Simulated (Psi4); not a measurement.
# Two attempts at SnClF (SMILES [F][Sn][Cl])

Wanted: a single-point energy of SnClF, UBB1K/STO-6G (ddPCM chloroform).

Program for the calculation: Psi4 1.11.

**1. Starting point**

SnClF: 3 atoms, total charge 0, spin state singlet. SMILES: `[F][Sn][Cl]`. The shape is that of a PBE0-D4/def2-TZVP optimisation.

Bond lengths: F1–Sn2 1.935 Å, Sn2–Cl3 2.360 Å. Angles: F1–Sn2–Cl3 96.9°.

**2. The input as first written**

The input, input.inp:

```
memory 1600 mb

molecule system {
  0 1
  F
  Sn 1 1.935108
  Cl 2 2.359732 1 96.94222
  symmetry c1
  no_reorient
  no_com
}

set globals {
  basis STO-6G
  reference uks
  diis false
  scf_initial_accelerator none
  guess core
  maxiter 100
  scf_type pk
  ddx true
  ddx_model pcm
  ddx_solvent chloroform
  ddx_radii_set uff
}

e, wfn = energy('bb1k', return_wfn=True)
print_variables()
```

Started as:

```sh
$ psi4 input.inp input.out -n 1
```

input.out:

```text
Psi4 1.11 release

  PCM or DDX continuum solvation does not make use of molecular symmetry: further calculations in C1 point group.

   => Loading Basis Set <=

    Name: STO-6G
    Role: ORBITAL
    Keyword: BASIS

         ---------------------------------------------------------
                                   SCF
                              UKS Reference
                        1 Threads,   1525 MiB Core
         ---------------------------------------------------------

  ==> Geometry <==

    Molecular point group: c1
    Full point group: Cs

    Geometry (in Angstrom), charge = 0, multiplicity = 1:

       Center              X                  Y                   Z               Mass
    ------------   -----------------  -----------------  -----------------  -----------------
         F           -0.471112933864     1.781025423658     0.000000000000    18.998403162730
         SN          -0.471112933864    -0.154082576342     0.000000000000   119.902201630000
         CL           1.871318800032    -0.439299483033     0.000000000000    34.968852682000

  Running in c1 symmetry.

  Rotational constants: A =      0.29846  B =      0.10115  C =      0.07555 [cm^-1]
  Rotational constants: A =   8947.51000  B =   3032.39353  C =   2264.82387 [MHz]
  Nuclear repulsion =  338.758349650943330

[... 75 lines left out ...]
    Weights Tolerance      =       1.00E-15
[... 102 lines left out ...]
  ==> Iterations <==

                        Total Energy        Delta E     RMS |[F,P]|

   @UKS iter   1: -6547.78272545426171   -6.54778e+03   4.67739e-02
   @UKS iter   2: -6549.81870705499841   -2.03598e+00   5.79405e-02
   @UKS iter   3: -6554.60798356631585   -4.78928e+00   9.59712e-03
[... 6 lines of this table left out ...]
   @UKS iter  10: -6548.31224442745133    6.26605e+00   5.45846e-02
[... 80 lines of further cycles ...]
   @UKS iter  91: -6554.57826185124031   -6.26609e+00   8.45025e-03
   @UKS iter  92: -6548.31217403320443    6.26609e+00   5.45842e-02
   @UKS iter  93: -6554.57826185115573   -6.26609e+00   8.45025e-03
[... 6 lines of this table left out ...]
   @UKS iter 100: -6548.31217403312530    6.26609e+00   5.45842e-02

PsiException: Could not converge SCF iterations in 100 iterations.

  Failed to converge.

psi4.driver.p4util.exceptions.SCFConvergenceError: Could not converge SCF iterations in 100 iterations.

Printing out the relevant lines from the Psithon --> Python processed input file:
    core.set_global_option("SCF_TYPE", "pk")
    core.set_global_option("DDX", "true")
    core.set_global_option("DDX_MODEL", "pcm")
    core.set_global_option("DDX_SOLVENT", "chloroform")
    core.set_global_option("DDX_RADII_SET", "uff")
--> e, wfn = energy('bb1k', return_wfn=True)
    print_variables()

!-------------------------------------------------------!
!                                                       !
!  Could not converge SCF iterations in 100 iterations. !
!                                                       !
!-------------------------------------------------------!

    Psi4 run time: 0:01:01.35
```

Wall time 63 s (1 thread of Intel Xeon 6975P-C (Granite Rapids), shared host); peak memory 0.31 GiB.

**3. Diagnosis**

The run stopped without converging.

The log says `Could not converge SCF iterations in 100 iterations.`. What is wrong: the convergence aids are set badly. The sound input differs in these keys, not all of which need be the cause: diis at its default in place of no; scf initial accelerator at its default in place of none; starting guess at its default in place of core.

**4. The mended input**

The input, input.in:

```
memory 1600 mb

molecule {
  0 1
  F
  Sn 1 1.935108
  Cl 2 2.359732 1 96.94222
  symmetry c1
  no_reorient
  no_com
}

set basis STO-6G
set reference uks
set scf_type pk
set ddx true
set ddx_model pcm
set ddx_solvent chloroform
set ddx_radii_set uff

e, wfn = energy('bb1k', return_wfn=True)
```

Started as:

```sh
$ psi4 -i input.in -o input.out -n 1
```

input.out:

```text
[...]
  Running in c1 symmetry.
[...]
  Nuclear repulsion =  338.758349650943330
[...]
  Multiplicity = 1
[...]
  Nalpha       = 38
  Nbeta        = 38
[...]
    Number of basis functions: 41
[...]
   @UKS iter   1: -6555.32418091241288   -2.62382e+00   9.34336e-03 ADIIS/DIIS
[...]
   @UKS iter   7: -6555.42372827965755   -7.22634e-07   7.15697e-07 DIIS
[...]
   @S^2 Observed:               -5.684341886E-14
[...]
    Orbital Energies [Eh]
    ---------------------
    Alpha Occupied:
       1A   -1033.125112     2A   -149.124163     3A   -143.252795
       4A   -143.252371     5A   -143.251872     6A   -102.448157
       7A    -26.777912     8A    -25.493297     9A    -25.491789
      10A    -25.489880    11A    -25.048691    12A    -17.432776
      13A    -17.432583    14A    -17.431224    15A    -17.429875
      16A    -17.429676    17A     -9.431043    18A     -7.190307
      19A     -7.182972    20A     -7.181909    21A     -4.047086
      22A     -3.166088    23A     -3.160879    24A     -3.153392
      25A     -1.144208    26A     -0.773618    27A     -0.668181
      28A     -0.667565    29A     -0.662895    30A     -0.658527
      31A     -0.655823    32A     -0.388558    33A     -0.317755
      34A     -0.287220    35A     -0.281260    36A     -0.260671
[...]
  @UKS Final Energy: -6555.42372827965755
   => Energetics <=
    Nuclear Repulsion Energy =            338.7583496509433303
    One-Electron Energy =               -9739.8865202567849337
    Two-Electron Energy =                2965.0851390454249668
    DFT Exchange-Correlation Energy =    -119.3727863454111997
    Empirical Dispersion Energy =           0.0000000000000000
    VV10 Nonlocal Energy =                  0.0000000000000000
    DD Solvation Energy =                 -0.0079103738293702
    Total Energy =                      -6555.4237282796575528
[...]
 Multipole Moments:
 ------------------------------------------------------------------------------------
     Multipole            Electronic (a.u.)      Nuclear  (a.u.)        Total (a.u.)
 ------------------------------------------------------------------------------------
 L = 1.  Multiply by 2.5417464519 to convert [e a0] to [Debye]
 Dipole X            :         -8.8714313            7.5905697           -1.2808616
 Dipole Y            :         -1.4761381            1.6195119            0.1433738
 Dipole Z            :          0.0000000            0.0000000            0.0000000
 Magnitude           :                                                    1.2888609
[...]
```

Wall time 11 s (1 thread of Intel Xeon 6975P-C (Granite Rapids), shared host); peak memory 0.34 GiB.

**5. Summary of results**

At UBB1K/STO-6G (ddPCM chloroform):

| quantity | value |
| --- | --- |
| total energy | -6555.42373 Eh |
| dipole moment | 3.28 D |
| HOMO energy | -4.60 eV |
| LUMO energy | 0.99 eV |
| HOMO–LUMO gap | 5.59 eV |
| solvent term in the energy | -20.8 kJ/mol |

**Reading.** Relativity is left out although the molecule holds a heavy atom.
